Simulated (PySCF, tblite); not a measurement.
# C₃H₈GeN radical: geometry, infrared bands and EPR parameters

Aim: predict the infrared bands and EPR parameters of C₃H₈GeN radical (`[H]/N=C/C[CH][GeH3]`).

The runs use tblite 0.8.0 and PySCF 2.14.0, with density-fitted response routines of our own; the level of theory stands in each step. All values are computed, except where a source is named. Atoms count from 0, in the outputs and in this text.

## Step 1: Starting geometry

13 atoms, charge 0, multiplicity 2; geometry from: force field or distance geometry start.

Bonds of the start (Å): N0–C1 1.29, C1–C2 1.49, C2–C3 1.54, C3–Ge4 1.95, N0–H5 1.02, C1–H6 1.08, C2–H7 1.11, C2–H8 1.11, C3–H9 1.10, Ge4–H10 1.54, Ge4–H11 1.55, Ge4–H12 1.55.

## Step 2: Relaxing the molecule with GFN2-xTB

Job settings and geometry (Å):

```
{"job": {"kind": "relax", "xc": "GFN2-xTB", "basis": "xTB"}, "charge": 0, "multiplicity": 2}
N      2.460400     0.488700     0.863500
C      1.914200    -0.056200    -0.174200
C      0.504500    -0.527100    -0.121500
C     -0.446700     0.673600     0.016000
Ge    -2.295400     0.062100     0.175400
H      3.428800     0.801500     0.840000
H      2.509300    -0.210300    -1.068100
H      0.369200    -1.216000     0.734500
H      0.265800    -1.069600    -1.064700
H     -0.356300     1.344900    -0.844600
H     -2.441600    -0.869600     1.396600
H     -3.228700     1.288800     0.335900
H     -2.687900    -0.710300    -1.106500
```

Launch:

```
OMP_NUM_THREADS=1 python probes_run.py task.json out
```

One launch serves the whole session: the jobs run in the order shown.

What it wrote:

```text
step      E/eV     max force
  0    -413.51780    3.232
  1    -413.63596    3.138
  2    -413.75522    1.054
  3    -413.82911    0.524
  4    -413.85373    0.448
  5    -413.87068    0.462
  6    -413.89087    0.466
  7    -413.91139    0.608
  8    -413.93409    0.601
  9    -413.94956    0.383
 10    -413.96174    0.279
 11    -413.97305    0.330
 12    -413.98142    0.356
 13    -413.98874    0.256
 14    -413.99531    0.195
 15    -414.00077    0.197
 16    -414.00604    0.242
 17    -414.01019    0.190
 18    -414.01307    0.165
 19    -414.01517    0.148
 20    -414.01858    0.153
 21    -414.02055    0.152
 22    -414.02283    0.097
 23    -414.02402    0.093
 24    -414.02511    0.111
 25    -414.02650    0.160
 26    -414.02825    0.151
 27    -414.02981    0.109
 28    -414.03116    0.098
 29    -414.03273    0.108
 30    -414.03477    0.165
 31    -414.03706    0.160
 32    -414.03922    0.105
 33    -414.04126    0.120
 34    -414.04358    0.127
 35    -414.04656    0.157
 36    -414.04953    0.162
 37    -414.05193    0.158
 38    -414.05399    0.110
 39    -414.05573    0.158
 40    -414.05585    0.254
 41    -414.05857    0.111
 42    -414.05984    0.102
 43    -414.06174    0.097
 44    -414.06308    0.132
 45    -414.06464    0.106
 46    -414.06602    0.115
 47    -414.06806    0.137
 48    -414.07066    0.154
 49    -414.07327    0.247
 50    -414.07460    0.174
 51    -414.07689    0.115
 52    -414.07825    0.098
 53    -414.08011    0.118
 54    -414.08243    0.149
 55    -414.08481    0.124
 56    -414.08638    0.183
 57    -414.08719    0.252
 58    -414.08910    0.120
 59    -414.09146    0.110
 60    -414.09378    0.069
 61    -414.09506    0.118
 62    -414.09589    0.215
 63    -414.09712    0.201
 64    -414.09893    0.095
 65    -414.09976    0.079
 66    -414.10053    0.140
 67    -414.10133    0.091
 68    -414.10255    0.076
 69    -414.10331    0.101
 70    -414.10400    0.111
 71    -414.10468    0.103
 72    -414.10572    0.090
 73    -414.10664    0.082
 74    -414.10727    0.058
 75    -414.10758    0.067
 76    -414.10779    0.039
 77    -414.10798    0.043
 78    -414.10812    0.042
 79    -414.10823    0.035
 80    -414.10835    0.029
 81    -414.10845    0.023
 82    -414.10853    0.023
 83    -414.10858    0.022
 84    -414.10864    0.021
 85    -414.10870    0.021
 86    -414.10877    0.020
 87    -414.10882    0.020
 88    -414.10888    0.024
 89    -414.10896    0.026
 90    -414.10908    0.028
 91    -414.10924    0.033
 92    -414.10940    0.033
 93    -414.10956    0.033
 94    -414.10975    0.034
 95    -414.11013    0.045
 96    -414.11086    0.073
 97    -414.11199    0.093
 98    -414.11325    0.087
 99    -414.11448    0.112
100    -414.11531    0.146
101    -414.11642    0.136
102    -414.11774    0.191
103    -414.12052    0.140
104    -414.12355    0.107
105    -414.12596    0.119
106    -414.12664    0.115
107    -414.12729    0.191
108    -414.12997    0.088
109    -414.13271    0.112
110    -414.13446    0.391
111    -414.13690    0.238
112    -414.14014    0.108
113    -414.14140    0.255
114    -414.14332    0.110
115    -414.14676    0.158
116    -414.15133    0.531
117    -414.15744    0.183
118    -414.16384    0.599
119    -414.16587    0.544
120    -414.17171    0.391
121    -414.17264    0.263
122    -414.17842    0.321
123    -414.18170    0.337
124    -414.18728    0.451
125    -414.19176    0.264
126    -414.18303    0.988
127    -414.19914    0.186
128    -414.20292    0.156
129    -414.21287    0.335
130    -414.21672    0.109
131    -414.21970    0.085
132    -414.22288    0.141
133    -414.22469    0.104
134    -414.22564    0.065
135    -414.22641    0.064
136    -414.22714    0.085
137    -414.22776    0.054
138    -414.22825    0.059
139    -414.22874    0.046
140    -414.22927    0.054
141    -414.22988    0.060
142    -414.23052    0.069
143    -414.23114    0.092
144    -414.23204    0.080
145    -414.23326    0.124
146    -414.23506    0.136
147    -414.23767    0.200
148    -414.24142    0.273
149    -414.22425    0.721
150    -414.21341    0.921
151    -414.24096    0.601
152    -414.23313    1.085
153    -414.25295    0.184
154    -414.25490    0.205
155    -414.25724    0.147
156    -414.26064    0.178
157    -414.26673    0.476
158    -414.27542    0.235
159    -414.28657    0.523
160    -414.29027    0.454
161    -414.29908    0.542
162    -414.28246    0.665
163    -414.31047    0.329
164    -414.31375    0.482
165    -414.32194    0.236
166    -414.33224    0.311
167    -414.34480    0.405
168    -414.34822    0.500
169    -414.35693    0.289
170    -414.36388    0.202
171    -414.37570    0.337
172    -414.38156    0.318
173    -414.38781    0.181
174    -414.39131    0.248
175    -414.39288    0.237
176    -414.39441    0.149
177    -414.39473    0.064
178    -414.39502    0.061
179    -414.39540    0.059
180    -414.39569    0.077
181    -414.39594    0.060
182    -414.39618    0.056
183    -414.39649    0.058
184    -414.39697    0.083
185    -414.39765    0.103
186    -414.39840    0.094
187    -414.39907    0.086
188    -414.39964    0.101
189    -414.40032    0.099
190    -414.40133    0.091
191    -414.40254    0.076
192    -414.40354    0.088
193    -414.40419    0.090
194    -414.40463    0.065
195    -414.40517    0.063
196    -414.40564    0.059
197    -414.40593    0.045
198    -414.40619    0.043
199    -414.40640    0.038
200    -414.40658    0.032
201    -414.40671    0.029
202    -414.40679    0.026
203    -414.40687    0.026
204    -414.40697    0.026
205    -414.40710    0.024
206    -414.40722    0.019
207    -414.40732    0.021
208    -414.40738    0.020
209    -414.40742    0.018
210    -414.40745    0.011
211    -414.40746    0.010
212    -414.40748    0.011
213    -414.40749    0.013
214    -414.40750    0.012
215    -414.40750    0.008
```

The steps of the relaxation: (not every step is listed)

```tsv
step	energy from step 0 (eV)	largest force (eV/Å)
0	0.0000	3.2318
1	-0.1182	3.1376
2	-0.2374	1.0535
3	-0.3113	0.5239
4	-0.3359	0.4476
5	-0.3529	0.4622
6	-0.3731	0.4657
7	-0.3936	0.6081
8	-0.4163	0.6012
28	-0.5134	0.0980
48	-0.5529	0.1537
68	-0.5847	0.0761
88	-0.5911	0.0243
108	-0.6122	0.0884
128	-0.6851	0.1563
148	-0.7236	0.2733
168	-0.8304	0.5003
188	-0.8818	0.1014
208	-0.8896	0.0202
210	-0.8896	0.0110
211	-0.8897	0.0105
212	-0.8897	0.0114
213	-0.8897	0.0125
214	-0.8897	0.0123
215	-0.8897	0.0081
```

Distances of close pairs at the start and the end, largest changes first:

```tsv
bond	before (Å)	after (Å)	change (Å)
C2–C3	1.538	1.476	-0.062
Ge4–H12	1.547	1.494	-0.054
Ge4–H10	1.543	1.494	-0.049
C3–Ge4	1.954	1.913	-0.040
N0–C1	1.293	1.253	-0.040
Ge4–H11	1.550	1.516	-0.033
C3–H9	1.095	1.079	-0.016
C2–H8	1.114	1.101	-0.013
```

The next job starts from the end point, and lists it.

## Step 3: Vibrational analysis with GFN2-xTB

Job settings and geometry (Å):

```
{"job": {"kind": "ir", "xc": "GFN2-xTB", "basis": "xTB"}, "charge": 0, "multiplicity": 2}
N      0.959055     0.066913     1.171482
C      1.520994    -0.186861     0.080566
C      0.710892    -0.286983    -1.162350
C     -0.732322    -0.061805    -0.947849
Ge    -1.563218     0.326378     0.731459
H      1.552562     0.126310     1.992915
H      2.599615    -0.346692    -0.041302
H      0.894378    -1.276060    -1.608782
H      1.117696     0.430064    -1.891368
H     -1.338128    -0.124193    -1.838963
H     -1.189183     1.629001     1.359570
H     -3.032139     0.462696     0.380423
H     -1.504591    -0.758283     1.756472
```

What it wrote:

```text
mode    cm-1     km/mol
  1      75.5      4.87
  2     143.2      0.02
  3     176.1     35.05
  4     315.2      0.25
  5     324.7      6.99
  6     428.4     14.87
  7     509.3    132.84
  8     553.5     62.87
  9     602.2     17.04
 10     612.1     43.02
 11     710.0     70.01
 12     784.4    224.48
 13     868.6    173.71
 14     873.3     13.67
 15     903.7    117.46
 16     948.8     28.94
 17     992.5     24.21
 18    1098.2      0.12
 19    1101.2      0.60
 20    1141.7     35.13
 21    1245.6     23.32
 22    1315.4      1.84
 23    1358.5     25.70
 24    1397.6     23.87
 25    1729.3    119.27
 26    1895.4    422.69
 27    2001.0    287.87
 28    2030.0    435.44
 29    2831.3     15.52
 30    2856.4    119.21
 31    2874.9     50.71
 32    3064.2     42.55
 33    3365.1      2.38
```

The strongest bands and the atoms that carry them (share of the mass-weighted mode):

```tsv
cm⁻¹	km/mol	atoms
509	132.8	H10 31 %, H12 31 %, H11 21 %
784	224.5	H10 41 %, H12 40 %, H11 14 %
869	173.7	H11 37 %, H12 30 %, H10 29 %
1729	119.3	C1 58 %, N0 38 %
1895	422.7	H11 93 %
2001	287.9	H10 49 %, H12 44 %
2030	435.4	H12 52 %, H10 46 %
2856	119.2	H6 90 %
```

## Step 4: g tensor and hyperfine couplings: B3LYP/def2-TZVP-core+pcH-1

Settings changed since step 3:

```diff
@@ -1,2 +1,2 @@
-{"job": {"kind": "ir", "xc": "GFN2-xTB", "basis": "xTB"}, "charge": 0, "multiplicity": 2}
+{"job": {"kind": "epr", "basis": "pcH-1"}, "charge": 0, "multiplicity": 2}
 N      0.959055     0.066913     1.171482
```

With the program's defaults for keys left out, this is: UKS B3LYP, def2-TZVP-core on Ge, pcH-1 on C H N, non-relativistic, mean-field spin-orbit, GIAO.

What it wrote:

```text
UKS, coarse grid
  cycle   1  E = -2250.77393033  |g| = 1.33e+00
  cycle   2  E = -2250.69396770  |g| = 9.24e-01
  cycle   3  E = -2250.80012051  |g| = 4.64e-01
  cycle   4  E = -2250.85840257  |g| = 1.77e-01
  cycle   5  E = -2250.87010071  |g| = 2.10e-02
  cycle   6  E = -2250.87028556  |g| = 6.45e-03
  cycle   7  E = -2250.87030802  |g| = 1.71e-03
  cycle   8  E = -2250.87030888  |g| = 6.85e-04
UKS, final grid
  cycle   1  E = -2250.87030718  |g| = 4.36e-04
  cycle   2  E = -2250.87030718  |g| = 5.52e-04
  cycle   3  E = -2250.87030727  |g| = 5.86e-05
  cycle   4  E = -2250.87030727  |g| = 5.19e-05
  cycle   5  E = -2250.87030727  |g| = 3.20e-05
  cycle   6  E = -2250.87030727  |g| = 6.36e-06
E = -2250.87030727 Eh   <S^2> = 0.7541 (exact 0.7500)
g shifts (ppm)      1          2          3
  rmc          -135       -135       -135
  gc             30         -1         24
  oz_so       -1559       -402        339
  total       -1663       -537        228
hyperfine (MHz)  atom isotope    a_iso     a_fc   dipolar eigenvalues
    0   14N      -1.39      -1.39     -0.28     -0.11      0.39
    1   13C       1.18       1.19     -1.24     -0.05      1.30
    2   13C     -31.57     -31.58     -2.55      0.17      2.37
    3   13C      89.34      89.51    -78.00    -76.47    154.46
    4  73Ge      24.27      24.61     -1.05     -0.53      1.58
    5    1H      -0.46      -0.46     -1.22     -1.21      2.42
    6    1H      -1.86      -1.86     -1.84     -1.44      3.28
    7    1H     100.92     100.92     -5.23     -3.76      8.99
    8    1H     100.36     100.36     -5.22     -3.75      8.97
    9    1H     -57.54     -57.54    -36.99     -0.91     37.89
   10    1H      68.47      68.48     -2.55     -2.12      4.67
   11    1H      -4.53      -4.52     -3.31     -2.71      6.02
   12    1H      67.67      67.68     -2.55     -2.12      4.68
```

Wall time 2.1 min (1 thread of Arm Neoverse V1, shared host); peak memory 1 GiB.

Principal g values 2.00066, 2.00178, 2.00255; g(iso) = 2.00166, against 2.00232 for a free electron.

Mean a(iso) over the nuclei that a row names, and the largest dipolar term of the row (other rows stand at the frozen geometry):

```tsv
nuclei	isotope	a(iso) (MHz)	a(iso) (G, at g = 2.0023)	largest dipolar term (MHz)
H7, H8	1H	100.6	35.9	9.0
C3	13C	89.3	31.9	154.5
H9	1H	-57.5	-20.5	37.9
H10, H11, H12	1H	43.9	15.7	6.0
C2	13C	-31.6	-11.3	-2.5
Ge4	73Ge	24.3	8.7	1.6
H6	1H	-1.9	-0.7	3.3
N0	14N	-1.4	-0.5	0.4
C1	13C	1.2	0.4	1.3
H5	1H	-0.5	-0.2	2.4
```

Mulliken spin populations:

N0 0.00; C1 0.01; C2 -0.09; C3 1.02; Ge4 -0.05; H5 0.00; H6 0.00; H7 0.04; H8 0.04; H9 -0.04; H10 0.04; H11 0.00; H12 0.04

In first order the couplings over 0.8 MHz of 1H, 14N give 144 distinct lines over 141.0 G, if the averaged nuclei exchange fast; the same motion can average rows kept apart here too.

Orbitals, density, ELF and potential are computed afterwards from the orbital file.

ELF in a plane through or near 9 of the atoms.

Ten even steps from ' ' (0.00) to '@' (1.00):
```
                                                        
                                                        
                                                        
                    **%%%%++                            
                  ::@@@@@@%%::                          
                  ..%%@@@@%%==..                        
          ::****::  ==##****%%==    ....                
          ##@@@@@@==++##--==@@==..::----..              
        ..@@@@@@@@**::==####**......::..::..            
          ++%%@@%%++--++--    ::::##++==--##%%##==      
            ......**@@%%++::==##::==**::%%@@@@@@%%::    
                ..==..@@==%%::**%%++::**@@@@@@@@@@--    
                --****==####--::**==..==@@@@@@@@%%..    
                ..====--::==%%@@%%++    **@@@@##--      
                          ++@@@@@@%%..    ::..          
                          ++@@@@@@%%                    
                          ..++##++::                    
                                                        
                                                        
                                                        
```
The map spans 11.2 Å across and 10.0 Å up, centred on the molecule. Atoms in the plane (x, y in Å): N0 (-0.5, 1.4), C1 (-1.4, 0.6), C2 (-1.1, -0.9), C3 (0.4, -1.1), Ge4 (1.7, 0.2), H5 (-0.8, 2.4), H6 (-2.5, 0.8), H9 (0.6, -2.2), H11 (3.0, -0.7).

log10 of the density (e/Å³) in the same plane.

Ten even steps from '0' (-4.0) to '9' (2.8):
```
0000000000000000000000000000
0000000000000000000000000000
0000000000111110000000000000
0000000012333321100000000000
0000000123445432222111000000
0000011223456543322221100000
0000123344566654334332210000
0001234455568754444443211000
0001234566766554556544322100
0001134456665445679754432110
0000123445665555677655433210
0000012345686666555556533210
0000012345565676554444432110
0000012344555566543333322100
0000001233333455543222211000
0000000122223344432111100000
0000000001111223221000000000
0000000000000111100000000000
0000000000000000000000000000
0000000000000000000000000000
```
The map spans 11.2 Å across and 10.0 Å up, centred on the molecule. Atoms in the plane (x, y in Å): N0 (-0.5, 1.4), C1 (-1.4, 0.6), C2 (-1.1, -0.9), C3 (0.4, -1.1), Ge4 (1.7, 0.2), H5 (-0.8, 2.4), H6 (-2.5, 0.8), H9 (0.6, -2.2), H11 (3.0, -0.7).

On the surface of density 0.002 e/bohr³ the electrostatic potential runs from -0.81 to 1.68 V.

The spin density lies nearest to C3 68 %; H9 9 %.

## Step 5: Summary of results

| quantity | value |
| --- | --- |
| strongest single infrared mode (GFN2-xTB) | 2030 cm⁻¹, 435 km/mol |
| zero-point energy (GFN2-xTB) | 58.8 kcal/mol |
| g(iso) (B3LYP) | 2.00166 |
| ⟨S²⟩ | 0.754 (exact 0.75) |
| largest a(iso) (averaged by class) | 1H on H7, H8, 100.6 MHz |
| potential on the surface of density 0.002 e/bohr³, 1st and 99th percentile | -0.81 V and 1.68 V |

What this shows: Over 215 steps the energy fell by 0.890 eV; of the close pairs, C2–C3 changed most, 1.538 to 1.476 Å. The frame itself reshapes: N0···Ge4 goes from 4.82 to 2.57 Å. No mode is imaginary among the 33: a minimum at this level. The strongest single mode, at 2030 cm⁻¹, moves mainly H12 and H10. GFN2-xTB is a fitted tight-binding method: band positions and strengths are rough. Its intensities can rank the bands wrongly. Most of the unpaired spin sits on C3 (1.02 e). The isotropic g lies 0.7 ppt below the free-electron value. The hyperfine terms hold no scalar relativity, which the heavier nuclei need. These values are for one conformer; the search (at its own cheap level) found 2 more, at 0.00, 5.13 kcal/mol (those within 0.05 may be mirror or relabelled copies), and measured spectra average over such forms.
